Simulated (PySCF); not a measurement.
# C₅H₁₁B: a tour of settings

Aim: see how C₅H₁₁B (`CB1CCCC1`) answers to the choice of functional, basis, grid and SCF options, and what happens with inputs that are wrong on purpose.

Computed with PySCF 2.14.0, with density-fitted response routines of our own, on a single molecule in the gas phase. Atoms are numbered from 0 throughout.

## Step 1: Starting geometry

17 atoms, charge 0, multiplicity 1; geometry from: GFN2-xTB.

Bonds of the start (Å): C0–B1 1.57, B1–C2 1.58, C2–C3 1.54, C3–C4 1.53, C4–C5 1.54, C5–B1 1.58, C0–H6 1.09, C0–H7 1.09, C0–H8 1.09, C2–H9 1.09, C2–H10 1.09, C3–H11 1.09, C3–H12 1.09, C4–H13 1.09, C4–H14 1.09, C5–H15 1.09, C5–H16 1.09.

## Step 2: J couplings: PBE0/6-31G

Job settings and geometry (Å):

```
{"job": {"kind": "j", "xc": "PBE0", "basis": "6-31G", "scf": {"conv": 1e-08}}, "charge": 0, "multiplicity": 1}
C      2.316407     0.406727    -0.285815
B      0.777077     0.144840    -0.123809
C     -0.348350     1.221449     0.146138
C     -1.668813     0.452148    -0.024055
C     -1.351682    -0.982317     0.402355
C      0.054714    -1.260698    -0.151778
H      2.554202     1.401789    -0.654498
H      2.807669    -0.321303    -0.927749
H      2.789053     0.316799     0.692992
H     -0.321797     2.121783    -0.468035
H     -0.262641     1.562878     1.182459
H     -2.488156     0.880439     0.554680
H     -1.959018     0.460724    -1.076991
H     -1.326404    -1.037910     1.492827
H     -2.098836    -1.692432     0.045570
H      0.547361    -2.075549     0.379049
H     -0.027785    -1.587338    -1.193250
```

Level: PBE0/6-31G indirect spin-spin coupling, non-relativistic, gas phase.

Command:

```sh
$ OMP_NUM_THREADS=1 python probes_run.py task.json out
```

This one command runs all jobs of the session in turn.

The program printed:

```text
final grid: 126344 points
cycle   1  E = -221.6193656913  dE =  5.726e-01  |g| = 4.926e-01  |ddm| = 3.486e+00
cycle   2  E = -221.6120206271  dE =  7.345e-03  |g| = 5.195e-01  |ddm| = 1.076e+00
cycle   3  E = -221.6864425075  dE = -7.442e-02  |g| = 2.221e-02  |ddm| = 6.081e-01
cycle   4  E = -221.6865237426  dE = -8.124e-05  |g| = 1.536e-02  |ddm| = 4.578e-02
cycle   5  E = -221.6865861906  dE = -6.245e-05  |g| = 1.136e-03  |ddm| = 1.667e-02
cycle   6  E = -221.6865865964  dE = -4.058e-07  |g| = 2.329e-04  |ddm| = 2.526e-03
cycle   7  E = -221.6865866147  dE = -1.829e-08  |g| = 4.904e-05  |ddm| = 4.057e-04
cycle   8  E = -221.6865866155  dE = -8.076e-10  |g| = 7.517e-06  |ddm| = 8.247e-05
converged SCF energy = -221.6865866155

Indirect spin-spin couplings (Hz)
  i      j    bonds     total        FC       PSO       DSO        SD
  0 C    1 B    1     59.765    60.896    -1.586     0.205     0.249
  0 C    2 C    2      2.972     3.145    -0.174     0.001         -
  0 C    3 C    3      3.205     3.230     0.025    -0.049         -
  0 C    4 C    3      3.170     3.188     0.031    -0.049         -
  0 C    5 C    2      2.978     3.138    -0.161     0.002         -
  0 C    6 H    1    137.026   134.885     1.496     0.645         -
  0 C    7 H    1    136.016   133.847     1.520     0.649         -
  0 C    8 H    1    128.306   125.953     1.682     0.672         -
  0 C    9 H    3      0.350     0.395     0.002    -0.047         -
  0 C   10 H    3     -0.723    -0.685     0.032    -0.070         -
  0 C   12 H    4     -0.259    -0.185     0.099    -0.173         -
  0 C   13 H    4     -0.247    -0.179     0.094    -0.162         -
  0 C   15 H    3      0.281     0.311     0.002    -0.032         -
  0 C   16 H    3     -0.660    -0.616     0.042    -0.086         -
  1 B    2 C    1     61.712    62.933    -1.710     0.256     0.233
  1 B    3 C    2     -0.554    -0.465    -0.086     0.040    -0.042
  1 B    4 C    2     -0.566    -0.476    -0.087     0.040    -0.043
  1 B    5 C    1     61.361    62.594    -1.723     0.256     0.234
  1 B    6 H    2     -6.046    -5.502    -0.407    -0.207     0.069
  1 B    7 H    2     -5.293    -4.804    -0.374    -0.194     0.079
  1 B    8 H    2     -1.678    -1.701    -0.084    -0.092     0.199
  1 B    9 H    2     -1.465    -1.122    -0.275    -0.192     0.124
  1 B   10 H    2     -0.443    -0.491    -0.121    -0.021     0.189
  1 B   11 H    3      6.585     7.014     0.100    -0.510    -0.018
  1 B   12 H    3      0.276     0.462    -0.088    -0.078    -0.020
  1 B   13 H    3      0.312     0.488    -0.088    -0.069    -0.019
  1 B   14 H    3      6.628     7.058     0.102    -0.513    -0.018
  1 B   15 H    2     -1.375    -1.009    -0.291    -0.194     0.118
  1 B   16 H    2     -0.600    -0.661    -0.114    -0.018     0.193
  2 C    3 C    1     42.848    42.618     0.020     0.209         -
  2 C    4 C    2      0.874     0.957    -0.107     0.024         -
  2 C    5 C    2      7.459     7.609    -0.177     0.026         -
  2 C    6 H    3      2.791     2.807    -0.075     0.059         -
  2 C    7 H    3      4.252     4.444     0.092    -0.284         -
  2 C    8 H    3     -0.583    -0.506     0.028    -0.105         -
  2 C    9 H    1    139.234   137.026     1.291     0.917         -
  2 C   10 H    1    133.608   131.204     1.437     0.967         -
  2 C   11 H    2     -4.478    -4.422     0.120    -0.176         -
  2 C   12 H    2     -3.834    -3.880     0.148    -0.102         -
  2 C   13 H    3      0.982     0.982     0.035    -0.036         -
  2 C   14 H    3      7.701     7.977     0.172    -0.449         -
  2 C   15 H    3      3.409     3.633     0.112    -0.336         -
  2 C   16 H    3     -1.101    -0.966     0.053    -0.188         -
  3 C    4 C    1     44.401    44.359    -0.172     0.214         -
  3 C    5 C    2      0.889     0.974    -0.109     0.024         -
  3 C    6 H    4     -0.378    -0.287     0.095    -0.185         -
  3 C    8 H    4     -0.452    -0.342     0.111    -0.221         -
  3 C    9 H    2     -3.124    -3.137     0.152    -0.140         -
  3 C   10 H    2     -5.286    -5.330     0.132    -0.088         -
  3 C   11 H    1    146.695   144.798     0.955     0.942         -
  3 C   12 H    1    147.202   145.282     0.932     0.987         -
  3 C   13 H    2     -4.914    -4.905     0.087    -0.096         -
  3 C   14 H    2     -3.121    -3.077     0.109    -0.154         -
  3 C   15 H    3      8.847     9.094     0.185    -0.432         -
  3 C   16 H    3      0.334     0.371     0.034    -0.071         -
  4 C    5 C    1     42.734    42.514     0.011     0.209         -
  4 C    6 H    4     -0.214    -0.088     0.126    -0.252         -
  4 C    7 H    4     -0.391    -0.295     0.112    -0.208         -
  4 C    9 H    3      8.819     9.066     0.184    -0.431         -
  4 C   10 H    3      0.299     0.339     0.036    -0.076         -
  4 C   11 H    2     -3.178    -3.133     0.108    -0.152         -
  4 C   12 H    2     -4.891    -4.881     0.087    -0.097         -
  4 C   13 H    1    147.053   145.130     0.935     0.988         -
  4 C   14 H    1    146.787   144.892     0.952     0.942         -
  4 C   15 H    2     -3.048    -3.060     0.153    -0.141         -
  4 C   16 H    2     -5.372    -5.420     0.136    -0.088         -
  5 C    6 H    3      5.336     5.529     0.099    -0.292         -
  5 C    7 H    3      2.177     2.179    -0.062     0.060         -
  5 C    8 H    3     -0.744    -0.666     0.007    -0.085         -
  5 C    9 H    3      3.198     3.421     0.110    -0.332         -
  5 C   10 H    3     -1.030    -0.892     0.057    -0.194         -
  5 C   11 H    3      7.706     7.983     0.172    -0.449         -
  5 C   12 H    3      0.966     0.970     0.032    -0.036         -
  5 C   13 H    2     -3.839    -3.887     0.148    -0.100         -
  5 C   14 H    2     -4.489    -4.431     0.119    -0.177         -
  5 C   15 H    1    138.635   136.421     1.295     0.919         -
  5 C   16 H    1    134.061   131.660     1.433     0.968         -
  6 H    7 H    2    -16.804   -15.289     1.106    -2.620         -
  6 H    8 H    2    -22.960   -21.678     1.158    -2.439         -
  6 H   10 H    4      0.753     0.928     0.061    -0.236         -
  6 H   11 H    5     -0.328     0.183     0.425    -0.936         -
  6 H   12 H    5     -0.277     0.025     0.218    -0.521         -
  6 H   13 H    5     -0.544     0.003     0.402    -0.949         -
  6 H   14 H    5     -0.286     0.362     0.493    -1.141         -
  6 H   15 H    4     -0.802     0.036     0.522    -1.359         -
  6 H   16 H    4      0.162     0.763     0.332    -0.932         -
  7 H    8 H    2    -23.795   -22.547     1.153    -2.402         -
  7 H    9 H    4     -0.622     0.021     0.375    -1.017         -
  7 H   10 H    4     -0.905    -0.055     0.524    -1.373         -
  7 H   11 H    5     -0.193     0.477     0.507    -1.177         -
  7 H   12 H    5     -0.404    -0.039     0.250    -0.615         -
  7 H   13 H    5     -0.499    -0.010     0.377    -0.866         -
  7 H   14 H    5     -0.229     0.251     0.404    -0.884         -
  7 H   15 H    4      0.534     0.439    -0.146     0.240         -
  7 H   16 H    4      0.154    -0.040    -0.233     0.427         -
  8 H    9 H    4      1.146     1.707     0.356    -0.917         -
  8 H   10 H    4      3.144     3.120    -0.144     0.168         -
  8 H   11 H    5     -0.646    -0.119     0.402    -0.929         -
  8 H   12 H    5     -0.550     0.072     0.461    -1.082         -
  8 H   14 H    5     -0.637    -0.038     0.452    -1.051         -
  8 H   15 H    4      0.989     0.968    -0.123     0.143         -
  8 H   16 H    4      2.783     3.486     0.454    -1.157         -
  9 H   10 H    2    -25.087   -24.241     1.011    -1.858         -
  9 H   11 H    3     -0.050     0.666     0.345    -1.060         -
  9 H   12 H    3      7.106     7.158    -0.173     0.121         -
  9 H   13 H    4     -1.621    -0.586     0.724    -1.759         -
  9 H   14 H    4      0.598     1.598     0.759    -1.759         -
  9 H   15 H    4     -1.812    -0.733     0.712    -1.792         -
  9 H   16 H    4      2.485     3.088     0.357    -0.960         -
 10 H   11 H    3      9.398     9.432    -0.157     0.124         -
 10 H   12 H    3     10.546    12.158     0.954    -2.566         -
 10 H   14 H    4     -1.759    -0.731     0.716    -1.744         -
 10 H   15 H    4      2.554     3.176     0.371    -0.993         -
 10 H   16 H    4      0.996     2.045     0.740    -1.789         -
 11 H   12 H    2    -18.072   -16.970     0.937    -2.039         -
 11 H   13 H    3      6.381     6.480    -0.092    -0.007         -
 11 H   14 H    3      0.261     0.890     0.290    -0.919         -
 11 H   15 H    4      0.531     1.534     0.760    -1.762         -
 11 H   16 H    4     -1.748    -0.721     0.717    -1.745         -
 12 H   13 H    3     11.531    13.213     0.996    -2.678         -
 12 H   14 H    3      6.317     6.418    -0.090    -0.011         -
 12 H   15 H    4     -1.619    -0.585     0.721    -1.754         -
 13 H   14 H    2    -18.055   -16.951     0.935    -2.040         -
 13 H   15 H    3      6.941     7.005    -0.169     0.106         -
 13 H   16 H    3     10.739    12.356     0.959    -2.576         -
 14 H   15 H    3     -0.045     0.662     0.335    -1.042         -
 14 H   16 H    3      9.322     9.365    -0.146     0.103         -
 15 H   16 H    2    -24.972   -24.124     1.008    -1.857         -
```

Wall time 7.2 s (1 thread of Intel Xeon 6975P-C, shared host); peak memory 0.52 GiB.

This basis has no tight s functions, so the Fermi-contact terms are rough.

A choice of the couplings up to four bonds, sorted by the number of bonds, with means over like pairs; isotopes 11B, 13C, 1H:

```
   pair  bonds  J (Hz)  Fermi contact (Hz)  dihedral (°)
 C3–H11      1   146.9               145.0             –
  C2–H9      1   136.4               134.1             –
  C0–H6      1   133.8               131.6             –
  B1–C2      1    61.5                62.8             –
  C0–B1      1    59.8                60.9             –
  C3–C4      1    44.4                44.4             –
  C2–C3      1    42.8                42.6             –
 H9–H10      2   -25.0               -24.2             –
  H6–H7      2   -21.2               -19.8             –
H11–H12      2   -18.1               -17.0             –
  C2–C5      2     7.5                 7.6             –
  B1–H6      2    -4.3                -4.0             –
  C3–H9      2    -4.2                -4.2             –
 C2–H11      2    -4.2                -4.2             –
 C3–H13      2    -4.0                -4.0             –
  C0–C2      2     3.0                 3.1             –
 H9–H12      3     8.2                 8.2            41
H11–H13      3     6.3                 6.4           -45
H11–H14      3     5.9                 7.1             –
 H9–H11      3     5.3                 6.5             –
 C3–H15      3     4.6                 4.7             –
 C2–H13      3     4.3                 4.5             –
 B1–H11      3     3.5                 3.8             –
  C0–C3      3     3.2                 3.2           171
  C2–H6      3     2.2                 2.3             –
 H9–H16      4     2.5                 3.1             –
 H9–H13      4    -1.7                -0.7             –
```

Where two rows join the same classes of atoms, they are different kinds of pair (such as cis and trans), each a mean over its own pairs alone.

Means hide unlike values in this fixed geometry: B1–H6 from -6.0 to -1.7 Hz; H11–H14 from 0.3 to 11.5 Hz; H9–H11 from -0.1 to 10.7 Hz. They hold only if the pairs exchange fast.

The spin-dipole term was solved for some atoms only; pairs without it lack that part.

Quadrupole couplings from the field gradients of the same density:

```
atom  isotope  eQq/h (MHz)     η
  B1      11B        4.871  0.04
```

## Step 3: Shielding tensors: PBE0/pcSseg-1

Settings changed since step 2:

```diff
@@ -1,2 +1,2 @@
-{"job": {"kind": "j", "xc": "PBE0", "basis": "6-31G", "scf": {"conv": 1e-08}}, "charge": 0, "multiplicity": 1}
+{"job": {"kind": "nmr", "xc": "PBE0", "basis": "pcSseg-1", "pop": false, "scf": {"damp": 0.2}}, "charge": 0, "multiplicity": 1}
 C      2.316407     0.406727    -0.285815
```

Method: GIAO PBE0/pcSseg-1 NMR shielding, non-relativistic, gas phase.

The program printed:

```text
damping 0.20 in the first 6 cycles
final grid: 126344 points
cycle   1  E = -221.6393992288  dE =  5.294e-01  |g| = 4.946e-01  |ddm| = 3.463e+00
cycle   2  E = -221.6732021998  dE = -3.380e-02  |g| = 3.608e-01  |ddm| = 7.482e-01
cycle   3  E = -221.6878908715  dE = -1.469e-02  |g| = 2.728e-01  |ddm| = 5.600e-01
cycle   4  E = -221.6955596949  dE = -7.669e-03  |g| = 2.095e-01  |ddm| = 4.290e-01
cycle   5  E = -221.6999440864  dE = -4.384e-03  |g| = 1.645e-01  |ddm| = 3.413e-01
cycle   6  E = -221.6960425802  dE =  3.902e-03  |g| = 2.050e-01  |ddm| = 3.389e-01
cycle   7  E = -221.6901094775  dE =  5.933e-03  |g| = 2.567e-01  |ddm| = 4.194e-01
cycle   8  E = -221.7068310469  dE = -1.672e-02  |g| = 7.970e-03  |ddm| = 2.270e-01
cycle   9  E = -221.7068467021  dE = -1.566e-05  |g| = 1.393e-03  |ddm| = 7.291e-03
cycle  10  E = -221.7068472003  dE = -4.982e-07  |g| = 1.465e-04  |ddm| = 1.249e-03
cycle  11  E = -221.7068472048  dE = -4.486e-09  |g| = 6.314e-05  |ddm| = 1.856e-04
cycle  12  E = -221.7068472058  dE = -1.043e-09  |g| = 1.044e-05  |ddm| = 7.051e-05
cycle  13  E = -221.7068472059  dE = -2.268e-11  |g| = 3.231e-06  |ddm| = 9.921e-06
converged SCF energy = -221.7068472059

GIAO shielding tensors (ppm)
atom      isotropic    diamagn.    paramagn.     s11        s22        s33       span
  0 C      177.360     251.902     -74.542    156.291    183.265    192.523     36.232
  1 B        4.416     186.824    -182.408    -46.568    -45.464    105.281    151.849
  2 C      154.392     252.477     -98.086    146.078    148.323    168.774     22.696
  3 C      155.325     247.887     -92.563    130.431    162.506    173.037     42.606
  4 C      155.213     247.922     -92.709    130.488    162.398    172.753     42.265
  5 C      154.113     252.460     -98.347    142.805    150.232    169.303     26.498
  6 H       30.453      29.880       0.573     26.221     29.400     35.737      9.516
  7 H       30.496      29.787       0.709     26.397     29.427     35.662      9.265
  8 H       31.155      29.276       1.879     27.672     28.599     37.194      9.522
  9 H       30.071      31.258      -1.186     25.315     29.321     35.578     10.264
 10 H       30.762      31.281      -0.519     25.823     29.605     36.858     11.035
 11 H       29.628      30.119      -0.490     24.702     27.791     36.392     11.690
 12 H       30.269      31.168      -0.899     25.530     28.849     36.429     10.899
 13 H       30.351      31.253      -0.902     25.633     28.895     36.524     10.892
 14 H       29.618      30.099      -0.481     24.707     27.777     36.371     11.664
 15 H       30.062      31.345      -1.283     25.555     29.314     35.318      9.763
 16 H       30.813      31.221      -0.408     25.751     29.613     37.076     11.325
```

Run time: 18 s. Hardware: 1 thread of Intel Xeon 6975P-C, shared host; peak memory 0.76 GiB.

Shifts follow as δ = σ(reference) − σ, with reference shieldings (ppm) from runs at the same level and on the same kind of geometry: 1H TMS 31.72, 13C TMS 186.9, 11B BF3·OEt2 100.1. The references are single molecules in the gas phase. Atoms listed in one row are averaged.

```
             atoms                                environment  σ (ppm)  δ (ppm)  δ scaled to CDCl3
            C2, C5                        sp3 CH2 bonded to B    154.3     32.7               30.0
            C3, C4                          sp3 CH2 in a ring    155.3     31.7               29.0
                C0                  methyl carbon bonded to B    177.4      9.6                7.4
H11, H12, H13, H14           hydrogen on an sp3 CH2 in a ring    29.97     1.75               1.76
 H9, H10, H15, H16         hydrogen on an sp3 CH2 bonded to B    30.43     1.29               1.32
        H6, H7, H8    hydrogen on a methyl carbon bonded to B    30.70     1.02               1.06
                B1  boron bonded to 3 C, in a 5-membered ring      4.4     95.7                  –
```

The scaled column applies a straight-line fit of computed shieldings to shifts measured in CDCl3 (root-mean-square error 0.16 ppm for H, 1.9 ppm for C).

Ring of atoms B1, C2, C3, C4, C5: NICS(0) 0.4, NICS(1) -3.2, NICS(1)zz -2.9 ppm (means of both faces). The ring holds saturated atoms, so no π current runs round it: these values come from its σ bonds, any local π bonds and neighbouring rings, and say nothing of aromaticity.

The fields below are evaluated on a grid from the run's orbitals.

Frontier orbitals at PBE0/pcSseg-1, with the share of their density that lies nearest to each atom:

```
orbital  energy (eV)                               lies on
   HOMO        -8.02       B1 24 %; C2, C5 about 19 % each
   LUMO        -0.37  B1 56 %; H8, H10, H16 about 7 % each
```

ELF in a plane through or near 8 of the atoms.

Ten even steps from ' ' (0.00) to '@' (1.00):
```
                                                        
                                                        
                                                        
                        ::--::                          
                      --%%%%%%==        ..              
          ..::..      --%%@@%%**..  ..**%%**::          
        ==@@@@@@==    ::****==++++==##@@@@@@%%..        
        ##@@@@@@##....==##..##==%%++%%@@@@@@%%..        
        ++@@@@@@##++==**@@%%++%%##....%%@@##==          
        ..==**::..@@@@==..**==..++##%%++::              
        ..==**::..%%%%::--**==..++%%%%++..              
        --##%%%%**====**@@%%==%%%%::::%%@@##==          
        --%%@@%%==  ..==##..##==%%**%%@@@@@@%%..        
        ..++****..    ::****==++++==##@@@@@@%%..        
                      ++@@@@%%++..  ::##@@##--          
                      ==%%@@%%==      ....              
                        ::--::                          
                                                        
                                                        
                                                        
```
The map spans 10.8 Å across and 9.5 Å up, centred on the molecule. Atoms in the plane (x, y in Å): C0 (-2.4, 0.0), B1 (-0.8, 0.0), C2 (0.2, 1.3), C3 (1.6, 0.7), C4 (1.5, -0.7), C5 (0.1, -1.3), H11 (2.4, 1.3), H14 (2.3, -1.3).

log10 of the density (e/Å³) in the same plane.

Values, 10 rows by 14 columns:
```
-4.0 -4.0 -4.0 -4.0 -4.0 -4.0 -4.0 -4.0 -4.0 -4.0 -4.0 -4.0 -4.0 -4.0
-4.0 -4.0 -4.0 -4.0 -4.0 -3.5 -2.7 -2.6 -3.0 -3.6 -4.0 -4.0 -4.0 -4.0
-4.0 -4.0 -3.4 -3.0 -2.9 -2.2 -1.1 -0.8 -1.6 -2.0 -2.2 -2.8 -4.0 -4.0
-4.0 -3.3 -1.9 -1.1 -1.3 -1.5 -0.3  0.3 -0.3 -0.4 -0.5 -1.6 -3.2 -4.0
-4.0 -2.7 -1.3 -0.1 -0.1 -0.5  0.0  0.3  0.2  0.5 -0.4 -1.5 -3.1 -4.0
-4.0 -2.6 -1.3 -0.1  0.7  0.0  0.5 -0.3 -0.1  0.2 -0.9 -1.9 -3.3 -4.0
-4.0 -3.0 -1.7 -0.8 -0.8 -1.0 -0.1  1.6  0.1  0.2 -0.1 -1.4 -3.1 -4.0
-4.0 -4.0 -3.0 -2.4 -2.4 -1.9 -0.5 -0.2 -1.1 -1.3 -1.4 -2.2 -3.5 -4.0
-4.0 -4.0 -4.0 -4.0 -3.7 -2.8 -1.9 -1.8 -2.4 -2.9 -3.2 -3.7 -4.0 -4.0
-4.0 -4.0 -4.0 -4.0 -4.0 -4.0 -3.7 -3.6 -4.0 -4.0 -4.0 -4.0 -4.0 -4.0
```
The map spans 10.8 Å across and 9.5 Å up, centred on the molecule. Atoms in the plane (x, y in Å): C0 (-2.4, 0.0), B1 (-0.8, 0.0), C2 (0.2, 1.3), C3 (1.6, 0.7), C4 (1.5, -0.7), C5 (0.1, -1.3), H11 (2.4, 1.3), H14 (2.3, -1.3).

On the surface of density 0.002 e/bohr³ the electrostatic potential runs from -0.21 to 0.87 V.

## Step 4: TDDFT and polarisability: wB97X-D/SBKJC-VDZ

Settings changed since step 3:

```diff
@@ -1,2 +1,2 @@
-{"job": {"kind": "nmr", "xc": "PBE0", "basis": "pcSseg-1", "pop": false, "scf": {"damp": 0.2}}, "charge": 0, "multiplicity": 1}
+{"job": {"kind": "uv", "xc": "wB97X-D", "basis": "SBKJC-VDZ", "nstates": 25, "ntriplets": 5, "tda": true, "scf": {"max_cycle": 5}}, "charge": 0, "multiplicity": 1}
 C      2.316407     0.406727    -0.285815
```

Level: TDA wB97X-D/SBKJC-VDZ, vertical, gas phase, core orbitals frozen in the response.

The program printed:

```text
final grid: 126344 points
cycle   1  E = -37.4984257596  dE = -2.876e+00  |g| = 6.040e-01  |ddm| = 4.746e+00
cycle   2  E = -37.5700162266  dE = -7.159e-02  |g| = 4.381e-01  |ddm| = 1.575e+00
cycle   3  E = -37.6255008183  dE = -5.548e-02  |g| = 2.671e-02  |ddm| = 7.326e-01
cycle   4  E = -37.6258224545  dE = -3.216e-04  |g| = 1.334e-02  |ddm| = 1.595e-01
cycle   5  E = -37.6258785510  dE = -5.610e-05  |g| = 1.509e-03  |ddm| = 3.359e-02
SCF not converged, last energy = -37.6258785510
```

It took 1.8 s on 1 thread of Intel Xeon 6975P-C, shared host; peak memory 0.52 GiB.

Why it failed: The cap of 5 cycles ended the SCF at a gradient of 1.5e-03. Cure: raise the cap. Numbers printed on the way are no properties of the molecule.

(Continued in part 2 of 2.)
